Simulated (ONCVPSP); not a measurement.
**An ONCV potential for gallium, from input to tests**

Task: generate the file, and judge it by its errors in other configurations, its logarithmic derivatives, its ghosts and its cutoff.

Program: ONCVPSP 4.0.1.1 (patched build). Reference atom: PBE, scalar-relativistic, spherical and spin-unpolarised. All values are calculated.

### Step 1. The design

Typed settings, in words:

- element: gallium (Ga, Z = 31)
- type: optimised norm-conserving Vanderbilt (ONCV)
- frozen core: [Ar] 3d10
- valence charge: 3
- reference configuration: 4s2 4p1
- partial waves: 4s: rc 1.90 bohr, ncon 4, nbas 8, qcut 3 1/bohr, 1 projector; 4p: rc 1.30 bohr, ncon 3, nbas 7, qcut 4.8 1/bohr, 2 projectors, debl 3 Ha; d scattering state at 0.26 Ha: rc 1.90 bohr, ncon 5, nbas 9, qcut 5.5 1/bohr, 2 projectors, debl 3 Ha
- local potential: polynomial inside 1.30 bohr (lpopt 5, dvloc0 2 Ha)
- core correction: Teter function, fcfact 2.5, rcfact 1.6

An earlier all-electron run gives the scale for the radii.

All-electron outer shells of the reference configuration (PBE, scalar-relativistic, ld1.x):

```
shell  level (eV)  outermost node (bohr)  outermost maximum (bohr)
   3p      -98.86                   0.24                      0.56
   3d      -19.15                      –                      0.53
   4s       -8.95                   0.81                      1.90
   4p       -2.58                   0.87                      2.53
```

### Step 2. Generation

Ga.dat reads:

```
# ATOM AND REFERENCE CONFIGURATION
# atsym  z   nc   nv     iexc    psfile
  Ga 31.00    6    2        4      upf
#
#   n    l    f
    1    0    2.00
    2    0    2.00
    2    1    6.00
    3    0    2.00
    3    1    6.00
    3    2   10.00
    4    0    2.00
    4    1    1.00
#
# PSEUDOPOTENTIAL AND OPTIMIZATION
# lmax
    2
#
#   l,   rc,      ep,       ncon, nbas, qcut
    0    1.90    0.00    4    8    3.00
    1    1.30    0.00    3    7    4.80
    2    1.90    0.26    5    9    5.50
#
# LOCAL POTENTIAL
# lloc, lpopt,  rc(5),   dvloc0
    4    5    1.30    2.00
#
# VANDERBILT-KLEINMAN-BYLANDER PROJECTORs
# l, nproj, debl
    0    1    3.50
    1    2    3.00
    2    2    3.00
#
# MODEL CORE CHARGE
# icmod, fcfact, rcfact
    3    2.50    1.60
#
# LOG DERIVATIVE ANALYSIS
# epsh1, epsh2, depsh
   -2.00    5.00    0.02
#
# OUTPUT GRID
# rlmax, drl
    6.00    0.01
#
# TEST CONFIGURATIONS
# ncnf
    4
# nvcnf
#   n    l    f
    2
    4    0    2.00
    4    1    0.00
#
    2
    4    0    1.00
    4    1    0.00
#
    2
    4    0    2.00
    4    1    0.50
#
    2
    4    0    1.00
    4    1    2.00
#
```

Started as:

```sh
oncvpsp.x < Ga.dat > Ga.out
```

What the program wrote to Ga.out (without the consistency checks and plot data):

```text
ONCVPSP  (Optimized Norm-Conservinng Vanderbilt PSeudopotential)
scalar-relativistic version 4.0.1.1, modified

#   n    l    f        energy (Ha)
    1    0    2.00    -3.7594425E+02
    2    0    2.00    -4.6389588E+01
    2    1    6.00    -4.0381495E+01
    3    0    2.00    -5.4435284E+00
    3    1    6.00    -3.6330117E+00
    3    2   10.00    -7.0391502E-01
    4    0    2.00    -3.2885947E-01
    4    1    1.00    -9.4783800E-02

Reference configufation results
  iterations    31
  all-electron total energy (Ha)   -1.94393780D+03

Begin loop to  construct optimized pseudo wave functions
and semi-local pseudopoentials for all angular momenta

Calculating optimized projector #   1

 for l=   0

    Fraction of norm inside rc  0.351943
    Optimizing pswf for qcut=   3.00 a_B^-1,  ecut=   4.49 Ha
    Residual kinetic energy error=  6.59D-03 Ha

    Energy error per electron        Cutoff
         Ha          eV             Ha
         0.01000     0.27211        3.95
         0.00100     0.02721       21.47
         0.00010     0.00272       45.62
         0.00001     0.00027       53.25

   Wellstate for l =  1  n =  6
     eigenvalue =   2.9052
     asymptotic potential =   3.4052
     half-point radius =  3.4735

Calculating optimized projector #   1

 for l=   1

    Fraction of norm inside rc  0.028621
    Optimizing pswf for qcut=   4.79 a_B^-1,  ecut=  11.46 Ha
    Residual kinetic energy error=  1.52D-02 Ha

    Energy error per electron        Cutoff
         Ha          eV             Ha
         0.01000     0.27211       15.59
         0.00100     0.02721      101.31
         0.00010     0.00272      121.00
         0.00001     0.00027      168.29

Calculating optimized projector #   2

 for l=   1

    Fraction of norm inside rc  0.071678
    Optimizing pswf for qcut=   4.79 a_B^-1,  ecut=  11.46 Ha
    Residual kinetic energy error=  5.90D-02 Ha

    Energy error per electron        Cutoff
         Ha          eV             Ha
         0.01000     0.27211       48.00
         0.00100     0.02721      150.39
         0.00010     0.00272      173.11
         0.00001     0.00027      260.08

   Wellstate for l =  2  n =  4
     eigenvalue =   0.2600
     asymptotic potential =   0.7600
     half-point radius =  5.9880

   Wellstate for l =  2  n =  6
     eigenvalue =   3.2600
     asymptotic potential =   3.7600
     half-point radius =  3.7399

Calculating optimized projector #   1

 for l=   2

    Fraction of norm inside rc  0.043933
    Optimizing pswf for qcut=   5.51 a_B^-1,  ecut=  15.18 Ha
    Residual kinetic energy error=  7.35D-03 Ha

    Energy error per electron        Cutoff
         Ha          eV             Ha
         0.01000     0.27211       14.23
         0.00100     0.02721       66.14
         0.00010     0.00272       81.43
         0.00001     0.00027       89.82

Calculating optimized projector #   2

 for l=   2

    Fraction of norm inside rc  0.163450
    Optimizing pswf for qcut=   5.51 a_B^-1,  ecut=  15.18 Ha
    Residual kinetic energy error=  2.68D-01 Ha

    Energy error per electron        Cutoff
         Ha          eV             Ha
         0.01000     0.27211       88.00
         0.00100     0.02721      104.24
         0.00010     0.00272      113.39
         0.00001     0.00027      137.32

Construct Vanderbilt / Kleinmman-Bylander projectors

B matrix Hermiticity error, ll=   1
   1   2   -8.3235E-05

  Orthonormal projector coefficients -1.8385E+01  6.8965E+00

B matrix Hermiticity error, ll=   2
   1   2   -8.4302E-05

  Orthonormal projector coefficients  1.2680E+01 -1.1560E+01

Model core correction analysis
  based on d2Exc/dn_idn_j

d2excae - all-electron derivatives

   -3.252014D-02   -2.437352D-02
   -2.437046D-02   -2.832252D-02

d2excps - pseudofunction derivatives with no core correction

   -4.418501D-02   -2.823403D-02
   -2.823426D-02   -3.020803D-02

rms 2nd derivative error    6.508781E-03

rmatch, rhocmatch    1.7270    0.4099

Teter function model core charge with specified parameters

d2excps - pseudofunction derivatives with core correction

   -3.202225D-02   -2.306705D-02
   -2.306659D-02   -2.681258D-02

rms 2nd derivative error    1.218070E-03

Pseudoatom total energy   -2.162390

Diagnostic tests using Vanderbilt-Kleinman-Bylander pseudopotentials
  1 or more projectors used as specified by nproj input data

   l    rcore       rmatch      e in        delta e   norm test  slope test

   0   1.9004948   1.9581979  -0.3288595  -0.0000014   0.9999998   1.0000376

   1   1.3037487   1.3433333  -0.0947838  -0.0000212   0.9997414   1.0000506
run_diag: lschvkbbe ERROR   2   2   1  60  2.90521619E+00  2.56469457E+00
   1   1.3037487   1.3433333   2.9052162  -0.3405216   0.0453162   0.0880293

   2   1.9004948   1.9581979   0.2600000   0.0000118   1.0056223   1.0056223
run_diag: lschvkbbe ERROR   2   3   2  60  3.26000000E+00  2.88400000E+00
   2   1.9004948   1.9581979   3.2600000  -0.3760000   0.0894108   0.2500687

 Testing for bound ghosts
   n   l    E NL Schr. Eq   E Basis Diag.   E Cutoff

   1   0       -0.328861       -0.323285     51.67

       1                       -3.036989    175.32  WARNING - GHOST(-)
   2   1       -0.094805        0.086959    175.32

 Testing for highly-localized positive-energy ghosts
       l    <radius>/rc     E Basis Diag.   E Cutoff

       0        0.630823        0.753453     51.67  WARNING - GHOST(+)

       2        0.451497        0.202402    121.52  WARNING - GHOST(+)

Test configuration 0

   n   l     f        eae           eps        diff
   1   0  2.0000 -375.94425129
   2   0  2.0000  -46.38958798
   2   1  6.0000  -40.38149478
   3   0  2.0000   -5.44352838
   3   1  6.0000   -3.63301169
   3   2 10.0000   -0.70391502
   4   0  2.0000   -0.32885947   -0.32886091   -1.45D-06
   4   1  1.0000   -0.09478380   -0.09480501   -2.12D-05

    Total energies and differences
      AE_ref= -1.94393780D+03  AE_tst= -1.94393780D+03  dif=  0.00D+00
      PS_ref= -2.16238983D+00  PS_tst= -2.16238983D+00  dif= -1.78D-15
      PSP excitation error=  1.78D-15

Test configuration 1

   n   l     f        eae           eps        diff
   1   0  2.0000 -376.25088414
   2   0  2.0000  -46.69347132
   2   1  6.0000  -40.68571976
   3   0  2.0000   -5.74784119
   3   1  6.0000   -3.93746457
   3   2 10.0000   -1.00775638
   4   0  2.0000   -0.60019325   -0.60392445   -3.73D-03

    Total energies and differences
      AE_ref= -1.94393780D+03  AE_tst= -1.94372876D+03  dif=  2.09D-01
      PS_ref= -2.16238983D+00  PS_tst= -1.95202092D+00  dif=  2.10D-01
      PSP excitation error= -1.33D-03

Test configuration 2

   n   l     f        eae           eps        diff
   1   0  2.0000 -376.70002363
   2   0  2.0000  -47.13262576
   2   1  6.0000  -41.12570041
   3   0  2.0000   -6.19075951
   3   1  6.0000   -4.38038008
   3   2 10.0000   -1.44638641
   4   0  1.0000   -0.95804225   -0.97133401   -1.33D-02

    Total energies and differences
      AE_ref= -1.94393780D+03  AE_tst= -1.94295231D+03  dif=  9.85D-01
      PS_ref= -2.16238983D+00  PS_tst= -1.16723015D+00  dif=  9.95D-01
      PSP excitation error= -9.67D-03

Test configuration 3

   n   l     f        eae           eps        diff
   1   0  2.0000 -376.08603799
   2   0  2.0000  -46.53045542
   2   1  6.0000  -40.52248217
   3   0  2.0000   -5.58454472
   3   1  6.0000   -3.77408849
   3   2 10.0000   -0.84483076
   4   0  2.0000   -0.45671221   -0.45795758   -1.25D-03
   4   1  0.5000   -0.20660640   -0.20771551   -1.11D-03

    Total energies and differences
      AE_ref= -1.94393780D+03  AE_tst= -1.94386319D+03  dif=  7.46D-02
      PS_ref= -2.16238983D+00  PS_tst= -2.08753555D+00  dif=  7.49D-02
      PSP excitation error= -2.42D-04

Test configuration 4

   n   l     f        eae           eps        diff
   1   0  2.0000 -376.01587995
   2   0  2.0000  -46.45782207
   2   1  6.0000  -40.44985786
   3   0  2.0000   -5.51466706
   3   1  6.0000   -3.70410928
   3   2 10.0000   -0.77302955
   4   0  1.0000   -0.36910737   -0.37028776   -1.18D-03
   4   1  2.0000   -0.12305940   -0.12335422   -2.95D-04

    Total energies and differences
      AE_ref= -1.94393780D+03  AE_tst= -1.94369754D+03  dif=  2.40D-01
      PS_ref= -2.16238983D+00  PS_tst= -1.92165965D+00  dif=  2.41D-01
      PSP excitation error= -4.68D-04
```

Wall time 5.2 s (1 thread of Neoverse-N1, shared host).

Partial waves on a coarse radial grid (AE all-electron, PS pseudo):

| r (bohr) | 4s AE | 4s PS |
| --- | --- | --- |
| 0.095 | 0.1168 | 0.0242 |
| 0.190 | 0.1528 | 0.0478 |
| 0.285 | -0.0632 | 0.0712 |
| 0.380 | -0.2462 | 0.0964 |
| 0.475 | -0.3140 | 0.1260 |
| 0.570 | -0.2820 | 0.1613 |
| 0.665 | -0.1876 | 0.2020 |
| 0.760 | -0.0634 | 0.2460 |
| 0.855 | 0.0686 | 0.2913 |
| 0.950 | 0.1954 | 0.3369 |
| 1.045 | 0.3100 | 0.3838 |
| 1.140 | 0.4092 | 0.4339 |
| 1.235 | 0.4924 | 0.4877 |
| 1.330 | 0.5598 | 0.5435 |
| 1.425 | 0.6129 | 0.5969 |
| 1.520 | 0.6528 | 0.6426 |
| 1.615 | 0.6813 | 0.6770 |
| 1.710 | 0.6999 | 0.6989 |
| 1.805 | 0.7100 | 0.7100 |
| 1.900 | 0.7129 | 0.7129 |
| 1.995 | 0.7097 | 0.7097 |
| 2.090 | 0.7014 | 0.7014 |
| 2.185 | 0.6890 | 0.6890 |
| 2.280 | 0.6732 | 0.6732 |
| 2.375 | 0.6548 | 0.6548 |
| 2.470 | 0.6342 | 0.6342 |

Densities times 4π (e/bohr³); a dash where the program caps the true core:

| r (bohr) | pseudo valence | true core | model core |
| --- | --- | --- | --- |
| 0.095 | 0.1303 | – | 1.021 |
| 0.285 | 0.1383 | – | 0.9909 |
| 0.475 | 0.1721 | – | 0.9332 |
| 0.665 | 0.2244 | – | 0.8525 |
| 0.855 | 0.2781 | – | 0.7551 |
| 1.045 | 0.303 | – | 0.6479 |
| 1.235 | 0.3545 | – | 0.538 |
| 1.425 | 0.412 | 1.406 | 0.4319 |
| 1.615 | 0.4216 | 0.6376 | 0.3346 |
| 1.805 | 0.381 | 0.3046 | 0.2496 |
| 1.995 | 0.3213 | 0.1519 | 0.1789 |
| 2.185 | 0.2611 | 0.07819 | 0.1228 |
| 2.375 | 0.2071 | 0.04124 | 0.0804 |

### Step 3. The configuration tests of the same run

Excitation and ionisation energies from 4s2 4p1, with the error of the potential.

| valence configuration | charge | ΔE all-electron (eV) | error AE − PS (meV) |
| --- | --- | --- | --- |
| 4s2 4p0 | +1 | 5.688 | -36 |
| 4s1 4p0 | +2 | 26.817 | -263 |
| 4s2 4p0.5 | +0.5 | 2.030 | -6.6 |
| 4s1 4p2 | 0 | 6.538 | -13 |

### Step 4. Logarithmic derivatives

Taken from the files of the generation run. The phase is arctan(r·R′/R) of the radial function R, unwrapped, with energies in Ha. A pole is an energy at which the radial function vanishes at the test radius. The pseudo phase is shifted by a multiple of π to meet the all-electron one at the reference energy. Levels narrower than the energy grid can be missing from the poles. The last column is the largest difference on the grid between −0.5 and +0.5 Ha.

| channel | radius (bohr) | reference (Ha) | poles AE | poles PS | window around the reference with phases within 0.05 rad (Ha) | largest difference near zero (rad) |
| --- | --- | --- | --- | --- | --- | --- |
| s | 1.92 | -0.33 | 1.62 | 0.64, 2.17 | below 0.4 | 0.039 |
| p | 1.32 | -0.09 | none | none | the whole range | 0.000 |
| d | 1.92 | 0.26 | -0.61, 3.69 | 0.22, 3.72 | 0.2 to 0.5 | 3.067 |

Phases (rad) along the scan:

| E (Ha) | d AE | d PS | p AE | p PS |
| --- | --- | --- | --- | --- |
| -1.98 | 1.222 | 1.294 | 1.288 | 1.311 |
| -1.62 | 1.162 | 1.271 | 1.235 | 1.246 |
| -1.26 | 1.038 | 1.242 | 1.180 | 1.185 |
| -0.90 | 0.364 | 1.202 | 1.117 | 1.119 |
| -0.54 | -1.677 | 1.148 | 1.041 | 1.042 |
| -0.18 | -1.951 | 1.068 | 0.946 | 0.946 |
| 0.18 | -2.164 | 0.903 | 0.820 | 0.820 |
| 0.54 | -2.504 | -2.428 | 0.648 | 0.649 |
| 0.90 | -3.130 | -2.889 | 0.413 | 0.415 |
| 1.26 | -3.814 | -3.583 | 0.111 | 0.113 |
| 1.62 | -4.196 | -4.088 | -0.227 | -0.225 |
| 1.98 | -4.391 | -4.346 | -0.533 | -0.532 |
| 2.34 | -4.504 | -4.487 | -0.772 | -0.771 |
| 2.70 | -4.580 | -4.575 | -0.945 | -0.945 |
| 3.06 | -4.636 | -4.636 | -1.071 | -1.071 |
| 3.42 | -4.682 | -4.681 | -1.164 | -1.164 |
| 3.78 | -4.722 | -4.718 | -1.235 | -1.234 |
| 4.14 | -4.761 | -4.750 | -1.291 | -1.290 |
| 4.50 | -4.802 | -4.779 | -1.336 | -1.334 |
| 4.86 | -4.851 | -4.807 | -1.373 | -1.370 |

### Step 5. Plane-wave cutoff and ghosts

From the same output: the cutoffs (Ha) at which the residual kinetic energy of the hardest occupied pseudo-wave falls to 1 and 0.1 mHa per electron are 101 Ha and 121 Ha.

The program's own ghost test: GHOST(-) flagged for p at -82.6 eV; GHOST(+) flagged for s at 20.5 eV, d at 5.5 eV.

Cutoff (Ha) at which the first wave of each channel reaches a given error (Ha per electron):

| error | s | p | d |
| --- | --- | --- | --- |
| 1.0e-02 | 3.9 | 15.6 | 14.2 |
| 3.2e-03 | 6.0 | 60.0 | 26.6 |
| 1.0e-03 | 21.5 | 101.3 | 66.1 |
| 3.2e-04 | 40.3 | 112.5 | 75.8 |
| 1.0e-04 | 45.6 | 121.0 | 81.4 |
| 3.2e-05 | 49.2 | 141.6 | 86.0 |
| 1.0e-05 | 53.3 | 168.3 | 89.8 |

### Step 6. Outcome

```
                                                quantity                  value
  cutoffs for 1 and 0.1 mHa per electron, occupied waves      101 Ha and 121 Ha
                                            bound ghosts         p at -82.64 eV
                                          GHOST(+) flags  s at 21 eV, d at 6 eV
                            largest test error (AE − PS)  -263 meV, for 4s1 4p0
largest phase difference near zero energy, channels read              3.067 rad
 rms error of d²Exc/dn², without and with the model core      6.51 and 1.22 mHa
```

**Reading.** It has a bound ghost (p), a state that the atom doesn't have, and that rules the file out. The worst unpolarised test, 4s1 4p0, is off by 263 meV on 26.8 eV; by total energies transferability rates as poor. It counts as very hard, with 101 Ha needed at the looser tolerance. At the looser tolerance the 4p wave is the slowest; 4s needs 21 Ha. Of the channels read, d scatters worst near zero energy, by up to 3.07 rad (at the energies tabulated). A step near π is an extra or missing state, not a misfit of shape. The pseudo curves have poles with no partner nearby in the atom's: s at 0.64 Ha, d at 0.22 Ha. At positive energy that is a spurious or a displaced resonance. The program also flags highly localised states, GHOST(+) (s, d).
